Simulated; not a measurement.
# Sn3SbSe: one candidate of a structure search, part 3 of 4

The task: take a trial cell of Sn3SbSe to zero force and stress.

DFT PBE, scalar-relativistic, plane waves, PAW. Earlier steps stand in the parts before.

## (4) Coarse relaxation, continued

The end of the coarse run is made exact in the group found at a tolerance of 0.06 Å and reduced to its primitive cell.

Contents of input.yaml:

```yaml
crystal:
  lattice:
    - [5.8790799936, 0.0, 0.0]
    - [0.0, 5.8790799936, 0.0]
    - [0.0, 0.0, 5.8646294141]
  atoms:
    - { symbol: Sn, position: [0.5, 0.0, 0.0] }
    - { symbol: Sn, position: [0.0, 0.5, 0.0] }
    - { symbol: Sn, position: [0.5, 0.5, 0.0] }
    - { symbol: Sb, position: [0.0, 0.0, 0.0] }
    - { symbol: Se, position: [0.0, 0.0, 0.5] }
basis:
  ecutwfc: 420
kpoints:
  mp_grid: { grid: [4, 4, 4] }
hamiltonian:
  xc: pbe
scf:
  occupations: { method: gaussian, width: 0.1 }
  lower_state_search: "off"
output:
  forces: true
  stress: true
  eigenvalues: true
relax:
  adjacent_minimum: "off"
  f_tol: 0.04
  max_steps: 70
  cell: { stress_tol: 0.4 }
```

The run is started by

```
dft run input.yaml --threads 1 --pin off --max-ram 2560MiB --backend cpu --events-out ev --progress --plain --runs-dir out
```

Output:

```text
Warning: RAYON_NUM_THREADS=1 ignored (pool sized by the plan → 1); use --threads N
Engine: dft, aarch64-unknown-linux-gnu
Pseudopotentials: kind: paw
Pseudopotential: Sn, paw, valence charge 14, recommended cutoff 420 eV (normal), Sn.paw
Pseudopotential: Sb, paw, valence charge 15, recommended cutoff 420 eV (normal), Sb.paw
Pseudopotential: Se, paw, valence charge 16, recommended cutoff 420 eV (normal), Se.paw
Functional definition: PBE
  parameter kappa = 0.804
  parameter beta = 0.06672455060314922
  exchange = pbe_x(kappa = kappa, mu = beta*pi^2/3)
  correlation = pbe_c(beta = beta)
Crystal: 5 atoms, lattice volume = 202.703 Å³
Basis set: ecut = 420 eV, 3911 PW (Γ), exchange–correlation on 80×80×80 points (8 copies of the dense FFT grid, shifted against one another)
Bands: 44, of which v1, the nominal top of the filled ones, is band 37 counted from 1 (36 counted from 0)
Symmetry: 16 space group operations
Space group: P4/mmm (ITA 123), of the structure as read, at distance tolerance 5.9e-5 Å
k-points: 18 of 64
Non-local potential: Sn, projectors of the file, l = 0: 2, l = 1: 2, l = 2: 2, l = 3: 2
Non-local potential: Sb, projectors of the file, l = 0: 2, l = 1: 2, l = 2: 2, l = 3: 2
Non-local potential: Se, projectors of the file, l = 0: 2, l = 1: 2, l = 2: 3, l = 3: 1
PAW form: soft (Blöchl's): semilocal exchange-correlation on the pseudo side does not see the compensation charge
PAW one-centre angular grid: Sn, 590 points (default); XC on 64 Gauss nodes
PAW one-centre angular grid: Sb, 590 points (default); XC on 64 Gauss nodes
PAW one-centre angular grid: Se, 590 points (default); XC on 64 Gauss nodes
Initial density: superposition of atomic densities (neutral atoms: chi_scale 0, normalization atom), corrected by the library's trained network
Initial wavefunctions: pseudopotential atomic-orbital guess
Functional: x = pbe(κ = 0.804, μ = 0.2195149727645171), c = pbe(β = 0.06672455060314922)
SCF iter   1: F=—  HF=-30024.165632 eV  |F-HF|=—  |Δ(HF+E_count)|=         —  Δρ=6.44e-3  dr2=3.30e-1  ethr=1.77e-3  ⟨swp⟩=8.1  Hψ=3356  notcnv=0  defer=2
preconditioner: auto → LDOS  [metal: Δε(μ)=0.064 eV  Ē_g=7.285 eV  σ=0.100 eV  W_gap=0.33  n_scr=32 (ndim 8)  ℏωp=12.5 eV  f_vac=0.211  D(μ)=1.53/eV (n_scr^D=6)  β→1.0]
SCF iter   2: F=—  HF=-30024.192439 eV  |F-HF|=—  |Δ(HF+E_count)|=   2.68e-2  Δρ=8.90e-3  dr2=6.18e-1  ethr=4.53e-4  ⟨swp⟩=3.0  Hψ=1312  notcnv=0  defer=38
SCF iter   3: F=—  HF=-30024.090954 eV  |F-HF|=—  |Δ(HF+E_count)|=   1.01e-1  Δρ=1.32e-3  dr2=1.16e-2  ethr=4.53e-4  ⟨swp⟩=2.0  Hψ=988  notcnv=0  defer=37
SCF iter   4: F=—  HF=-30024.091038 eV  |F-HF|=—  |Δ(HF+E_count)|=   8.38e-5  Δρ=9.90e-4  dr2=7.41e-3  ethr=1.58e-5  ⟨swp⟩=2.0  Hψ=1090  notcnv=0  defer=31
SCF iter   5: F=—  HF=-30024.089826 eV  |F-HF|=—  |Δ(HF+E_count)|=   1.21e-3  Δρ=4.13e-4  dr2=1.26e-3  ethr=1.01e-5  ⟨swp⟩=1.8  Hψ=776  notcnv=0  defer=31
SCF iter   6: F=—  HF=-30024.089619 eV  |F-HF|=—  |Δ(HF+E_count)|=   2.07e-4  Δρ=3.60e-5  dr2=8.17e-6  ethr=1.73e-6  ⟨swp⟩=2.0  Hψ=893  notcnv=0  defer=31
SCF iter   7: F=—  HF=-30024.089582 eV  |F-HF|=—  |Δ(HF+E_count)|=   3.69e-5  Δρ=1.68e-5  dr2=9.28e-7  ethr=1.12e-8  ⟨swp⟩=2.1  Hψ=1423  notcnv=0  defer=31
SCF iter   8: F=-30024.089582 eV  HF=-30024.089582 eV  |F-HF|=6.66e-10  |Δ(HF+E_count)|=   1.60e-7  Δρ=3.69e-6  dr2=7.16e-8  ethr=1.37e-10  ⟨swp⟩=10.8  Hψ=4054  notcnv=0
SCF 1 converged in 8 iterations: F = -30024.089582 eV  dr2 = 7.16e-8
relax step   1: F+E_penalty+E_count = -30024.08958226 eV  Δ(F+E_penalty+E_count) = +0.000e0 eV  max|allowed force component| = 1.876e-28 eV/Å  Δτ_max = 0.0000 Å  P = -0.587 GPa  Ω = 202.703 Å³  (8 SCF iters, dr2 threshold 1.00e-7 eV, accepted)
Crystal: 5 atoms, lattice volume = 197.871 Å³
Basis set: ecut = 420 eV, 3847 PW (Γ), exchange–correlation on 80×80×80 points (8 copies of the dense FFT grid, shifted against one another)
Initial density: handed on by an earlier stage of this run
Initial wavefunctions: those handed on with the density
iter 1 solved again at ethr=2.96e-5 eV; its pass at ethr=3.10e-3 eV (dr2=2.16e-2 eV) is discarded
SCF iter   1: F=—  HF=-30024.181546 eV  |F-HF|=—  |Δ(HF+E_count)|=         —  Δρ=1.45e-3  dr2=2.04e-2  ethr=2.96e-5  ⟨swp⟩=2.0  Hψ=4269  notcnv=0
preconditioner: auto → LDOS  [metal: Δε(μ)=0.086 eV  Ē_g=7.286 eV  σ=0.100 eV  W_gap=0.42  n_scr=32 (ndim 8)  ℏωp=12.7 eV  f_vac=0.190  D(μ)=1.44/eV (n_scr^D=6)  β→1.0]
SCF iter   2: F=—  HF=-30024.179860 eV  |F-HF|=—  |Δ(HF+E_count)|=   1.69e-3  Δρ=1.09e-3  dr2=9.76e-3  ethr=2.80e-5  ⟨swp⟩=2.4  Hψ=1117  notcnv=0
SCF iter   3: F=—  HF=-30024.177498 eV  |F-HF|=—  |Δ(HF+E_count)|=   2.36e-3  Δρ=2.06e-4  dr2=2.71e-4  ethr=1.34e-5  ⟨swp⟩=2.1  Hψ=977  notcnv=0
SCF iter   4: F=—  HF=-30024.177426 eV  |F-HF|=—  |Δ(HF+E_count)|=   7.18e-5  Δρ=4.51e-5  dr2=1.06e-5  ethr=3.71e-7  ⟨swp⟩=2.4  Hψ=1149  notcnv=0
SCF iter   5: F=—  HF=-30024.177427 eV  |F-HF|=—  |Δ(HF+E_count)|=   8.52e-7  Δρ=1.77e-5  dr2=1.54e-6  ethr=1.45e-8  ⟨swp⟩=2.0  Hψ=1443  notcnv=0
SCF iter   6: F=-30024.177427 eV  HF=-30024.177427 eV  |F-HF|=1.33e-7  |Δ(HF+E_count)|=   5.64e-8  Δρ=6.63e-6  dr2=1.45e-7  ethr=6.85e-10  ⟨swp⟩=7.7  Hψ=3544  notcnv=0
SCF 2 converged in 6 iterations: F = -30024.177427 eV  dr2 = 1.45e-7
relax step   2: F+E_penalty+E_count = -30024.17742697 eV  Δ(F+E_penalty+E_count) = -8.784e-2 eV  max|allowed force component| = 5.285e-29 eV/Å  Δτ_max = 0.0000 Å  P = -0.281 GPa  Ω = 197.871 Å³  energy of the carried Pulay correction = +5.514e-4 eV  (6 SCF iters, dr2 threshold 5.00e-7 eV, accepted)
Crystal: 5 atoms, lattice volume = 193.830 Å³
Basis set: ecut = 420 eV, 3747 PW (Γ), exchange–correlation on 80×80×80 points (8 copies of the dense FFT grid, shifted against one another)
iter 1 solved again at ethr=2.58e-5 eV; its pass at ethr=3.10e-3 eV (dr2=1.88e-2 eV) is discarded
SCF iter   1: F=—  HF=-30024.193369 eV  |F-HF|=—  |Δ(HF+E_count)|=         —  Δρ=1.24e-3  dr2=1.80e-2  ethr=2.58e-5  ⟨swp⟩=2.1  Hψ=4489  notcnv=0
preconditioner: auto → LDOS  [metal: Δε(μ)=0.096 eV  Ē_g=7.349 eV  σ=0.100 eV  W_gap=0.50  n_scr=32 (ndim 8)  ℏωp=12.8 eV  f_vac=0.182  D(μ)=1.85/eV (n_scr^D=6)  β→1.0]
SCF iter   2: F=—  HF=-30024.190824 eV  |F-HF|=—  |Δ(HF+E_count)|=   2.55e-3  Δρ=6.89e-4  dr2=3.08e-3  ethr=2.47e-5  ⟨swp⟩=2.0  Hψ=952  notcnv=0
SCF iter   3: F=—  HF=-30024.190143 eV  |F-HF|=—  |Δ(HF+E_count)|=   6.80e-4  Δρ=1.43e-4  dr2=1.01e-4  ethr=4.22e-6  ⟨swp⟩=2.7  Hψ=1202  notcnv=0
SCF iter   4: F=—  HF=-30024.190096 eV  |F-HF|=—  |Δ(HF+E_count)|=   4.76e-5  Δρ=3.61e-5  dr2=6.78e-6  ethr=1.38e-7  ⟨swp⟩=2.0  Hψ=1432  notcnv=0
SCF iter   5: F=-30024.190095 eV  HF=-30024.190095 eV  |F-HF|=1.67e-7  |Δ(HF+E_count)|=   8.31e-7  Δρ=8.53e-6  dr2=1.68e-7  ethr=6.85e-10  ⟨swp⟩=9.4  Hψ=4030  notcnv=0
SCF 3 converged in 5 iterations: F = -30024.190095 eV  dr2 = 1.68e-7
relax step   3: F+E_penalty+E_count = -30024.19009512 eV  Δ(F+E_penalty+E_count) = -1.267e-2 eV  max|allowed force component| = 1.363e-29 eV/Å  Δτ_max = 0.0000 Å  P = +0.161 GPa  Ω = 193.830 Å³  energy of the carried Pulay correction = +1.038e-3 eV  (5 SCF iters, dr2 threshold 5.00e-7 eV, accepted)
Initial wavefunctions: pseudopotential atomic-orbital guess (no wavefunctions were taken with the density)
iter 1 solved again at ethr=5.07e-7 eV; its pass at ethr=3.10e-3 eV (dr2=3.70e-4 eV) is discarded
SCF iter   1: F=—  HF=-30024.187332 eV  |F-HF|=—  |Δ(HF+E_count)|=         —  Δρ=1.11e-4  dr2=2.01e-6  ethr=5.07e-7  ⟨swp⟩=3.1  Hψ=5073  notcnv=0
preconditioner: auto → LDOS  [metal: Δε(μ)=0.090 eV  Ē_g=7.361 eV  σ=0.100 eV  W_gap=0.47  n_scr=32 (ndim 8)  ℏωp=12.8 eV  f_vac=0.185  D(μ)=1.64/eV (n_scr^D=6)  β→1.0]
SCF iter   2: F=—  HF=-30024.189196 eV  |F-HF|=—  |Δ(HF+E_count)|=   1.86e-3  Δρ=1.28e-5  dr2=1.27e-6  ethr=2.75e-9  ⟨swp⟩=3.0  Hψ=1537  notcnv=0
SCF iter   3: F=—  HF=-30024.189192 eV  |F-HF|=—  |Δ(HF+E_count)|=   3.70e-6  Δρ=6.14e-6  dr2=6.45e-8  ethr=1.74e-9  ⟨swp⟩=2.0  Hψ=1447  notcnv=0
SCF iter   4: F=—  HF=-30024.189196 eV  |F-HF|=—  |Δ(HF+E_count)|=   3.64e-6  Δρ=2.13e-6  dr2=2.01e-8  ethr=8.84e-11  ⟨swp⟩=2.0  Hψ=1448  notcnv=0
SCF iter   5: F=-30024.189196 eV  HF=-30024.189196 eV  |F-HF|=1.32e-8  |Δ(HF+E_count)|=  2.69e-10  Δρ=5.67e-7  dr2=1.71e-9  ethr=4.38e-12  ⟨swp⟩=5.8  Hψ=3898  notcnv=0
SCF 4 converged in 5 iterations: F = -30024.189196 eV  dr2 = 1.71e-9
relax step   4: F+E_penalty+E_count = -30024.18919552 eV  Δ(F+E_penalty+E_count) = +8.996e-4 eV  max|allowed force component| = 6.607e-30 eV/Å  Δτ_max = 0.0000 Å  P = +0.160 GPa  Ω = 193.830 Å³  stress off target by 3.40e-1 GPa  SCF on the basis re-selected at this cell (its energy is not comparable with the rows above)  (5 SCF iters)
basis re-selected at this cell: Δ(F+E_penalty+E_count) = +8.996e-4 eV, ΔP = -0.002 GPa vs the last step (what re-selecting the basis moved, of the pressure what is left beyond the Pulay correction that the steps carried, after the strain that the cell walked since its last selection, with what the two solves' SCF thresholds leave and, on support functions, any second-order correction that the steps lacked; it is no measure of the basis error at this ecutwfc). This SCF's stress stands 3.40e-1 GPa from its target on what of the cell is left free (relax.cell.stress_tol is 4.00e-1 GPa) and its largest allowed force component is 6.61e-30 eV/Å (relax.f_tol is 4.00e-2 eV/Å): within both
SCF converged after 5 iterations
Free energy (F): -30024.189196 eV
Harris-Foulkes:  -30024.189196 eV  (|F-HF|=1.32e-8)
Internal energy: -30024.181004 eV  (E = F + TS)
E sigma→0 (E₀):  -30024.185100 eV
Entropy (-TS):   -0.008192 eV (-1.638 meV/atom)
Fermi energy:    5.687488 eV
--- Per-component energies (eV) ---
  E_band       = -1107.545829
  E_kinetic    = 880.812959
  E_local      = -9174.925774  (includes V_loc(G=0)·N_el)
  E_nonlocal   = -330.334527
  E_hartree    = 4667.085387
  E_xc         = -1387.431666
  E_vxc        = -478.282730  (∫ρ·V_xc dr)
  E_paw        = -18894.048801  (= ΣΔE_a)
  E_vpaw       = -1338.987613  (= ΣTr[D̂ρ^β])
  E_aug_tail   = -0.000595  (compensation charges beyond the density's cutoff)
  E_ewald      = -5785.337987
  E_smearing   = -0.008192  (= −TS)
  E_closure    = -0.000000  (closes the sum)
  Σ components = -30024.189196   (vs F -30024.189196, Δ=0.00e0)
--- Forces (eV/Å), atoms counted from 1 ---
  atom   1  Sn     0.00000000    -0.00000000     0.00000000
  atom   2  Sn    -0.00000000    -0.00000000     0.00000000
  atom   3  Sn    -0.00000000     0.00000000     0.00000000
  atom   4  Sb    -0.00000000    -0.00000000     0.00000000
  atom   5  Se     0.00000000     0.00000000     0.00000000
  max |Σ_I F_I| component: 1.48e-30 eV/Å
--- Stress (GPa, compression-positive) ---
        0.069473       0.000000       0.000000
        0.000000       0.069473       0.000000
        0.000000       0.000000       0.339676
  P = ⅓ Tr σ = 0.1595 GPa (1.595 kbar)
--- Band table (eV; the first three rows and the last of 18) ---
  k-point 0: bands = ["-41.1470", "-41.1020", "-41.1020", "-40.9835", "-40.9835", "-23.7879", "-23.7755", "-23.7620", "-23.7620", "-23.7518", "-16.2304", "-16.1749", "-16.1503", "-16.1413", "-16.1307", "-16.1307", "-16.1053", "-16.1053", "-16.1008", "-16.0415", "-15.7080", "-15.7080", "-15.6941", "-15.6826", "-15.6102", "-6.8757", "-4.1563", "-1.5179", "-0.7764", "0.8513", "1.0714", "1.0714", "2.8049", "3.8360", "3.8360", "5.0819", "5.3770", "5.3770", "6.8943", "9.0088", "9.2513", "9.3403", "10.2904", "10.2904"]
  k-point 1: bands = ["-41.1470", "-41.1020", "-41.1020", "-40.9835", "-40.9835", "-23.7877", "-23.7755", "-23.7620", "-23.7620", "-23.7518", "-16.2304", "-16.1747", "-16.1502", "-16.1412", "-16.1308", "-16.1308", "-16.1054", "-16.1054", "-16.1008", "-16.0415", "-15.7080", "-15.7080", "-15.6942", "-15.6825", "-15.6102", "-6.6511", "-4.6624", "-1.8512", "-0.7512", "1.1706", "1.1706", "2.1007", "3.0197", "3.9021", "3.9021", "4.6947", "4.9044", "4.9044", "6.5137", "8.4420", "9.4452", "9.9922", "10.5772", "10.8331"]
  k-point 2: bands = ["-41.1469", "-41.1019", "-41.1019", "-40.9835", "-40.9835", "-23.7876", "-23.7755", "-23.7621", "-23.7621", "-23.7518", "-16.2303", "-16.1746", "-16.1502", "-16.1411", "-16.1308", "-16.1308", "-16.1054", "-16.1054", "-16.1008", "-16.0415", "-15.7081", "-15.7081", "-15.6941", "-15.6823", "-15.6102", "-6.2630", "-5.3137", "-1.9838", "-0.7254", "1.2819", "1.2819", "2.6485", "3.7421", "4.0482", "4.0482", "4.4008", "4.4008", "5.6082", "6.2024", "6.2999", "8.8311", "9.5666", "11.0121", "11.0121"]
  k-point 17: bands = ["-41.1469", "-41.1019", "-41.1019", "-40.9835", "-40.9835", "-23.7863", "-23.7718", "-23.7619", "-23.7619", "-23.7514", "-16.1588", "-16.1588", "-16.1340", "-16.1284", "-16.0935", "-16.0882", "-16.0873", "-16.0873", "-16.0550", "-16.0550", "-15.7689", "-15.7428", "-15.7297", "-15.7247", "-15.7247", "-6.2446", "-4.5900", "-2.2203", "-2.2203", "-1.8807", "3.6551", "3.6551", "4.9478", "5.4815", "5.9668", "5.9668", "5.9897", "6.7868", "6.9759", "6.9759", "7.2006", "7.8590", "8.1728", "8.1728"]
--- Relaxed structure (3 steps of the walk, 3 accepted, 1 SCFs on fresh bases) ---
  F+E_penalty+E_count = -30024.18919552 eV   max|allowed force component| = 6.607e-30 eV/Å   (the final SCF, on the basis selected at the relaxed cell)
  cell:  # Å, volume = 193.8302 Å³
    - [5.926655774989877, -3.9513965084107055e-33, 7.806417492226027e-33]
    - [-3.9513965084107055e-33, 5.926655774989877, 3.0960637276266804e-33]
    - [9.710002318836547e-33, 3.0884537078477625e-33, 5.5182581219112485]
  atoms:
    - { symbol: Sn, position: [0.5, 1.289759086097599e-34, 2.68875495896792e-35] }
    - { symbol: Sn, position: [-1.8075054163239007e-35, 0.5, -1.8267113843369824e-35] }
    - { symbol: Sn, position: [0.5, 0.5, 2.4835064888177066e-35] }
    - { symbol: Sb, position: [-2.303369734076474e-35, -8.32860106346485e-35, -1.7240871492618713e-35] }
    - { symbol: Se, position: [9.325448298379057e-35, -7.509625158015438e-35, 0.5] }
```

Wall time 41 s (1 thread of Arm Neoverse V2, shared host); peak memory 0.5 GiB.

The steps of the relaxation:

| step | E - E(step 1) (eV/cell) | largest force component (eV/Å) | pressure (GPa) | volume (Å³) |
| --- | --- | --- | --- | --- |
| 1 | 0.0000 | 0.0000 | -0.59 | 202.70 |
| 2 | -0.0878 | 0.0000 | -0.28 | 197.87 |
| 3 | -0.1005 | 0.0000 | 0.16 | 193.83 |
| 4 | -0.0996 | 0.0000 | 0.16 | 193.83 |

Step 1 is the start. Step 4 repeats the geometry before it on a plane-wave basis chosen anew for that cell, so its energy need not be comparable with the rows above.

|  | before | after | change |
| --- | --- | --- | --- |
| a (Å) | 5.879 | 5.927 | +0.8 % |
| b (Å) | 5.879 | 5.927 | +0.8 % |
| c (Å) | 5.865 | 5.518 | -5.9 % |
| volume (Å³/atom) | 40.54 | 38.77 | -4.4 % |
| shortest distance (Å) | 2.932 | 2.759 | -5.9 % |
| space group (0.01 Å) | P4/mmm | P4/mmm | same |

Forces and stress were held to the start's 16 operations: a distortion of lower symmetry was not tested.

[end of part 3 of 4]
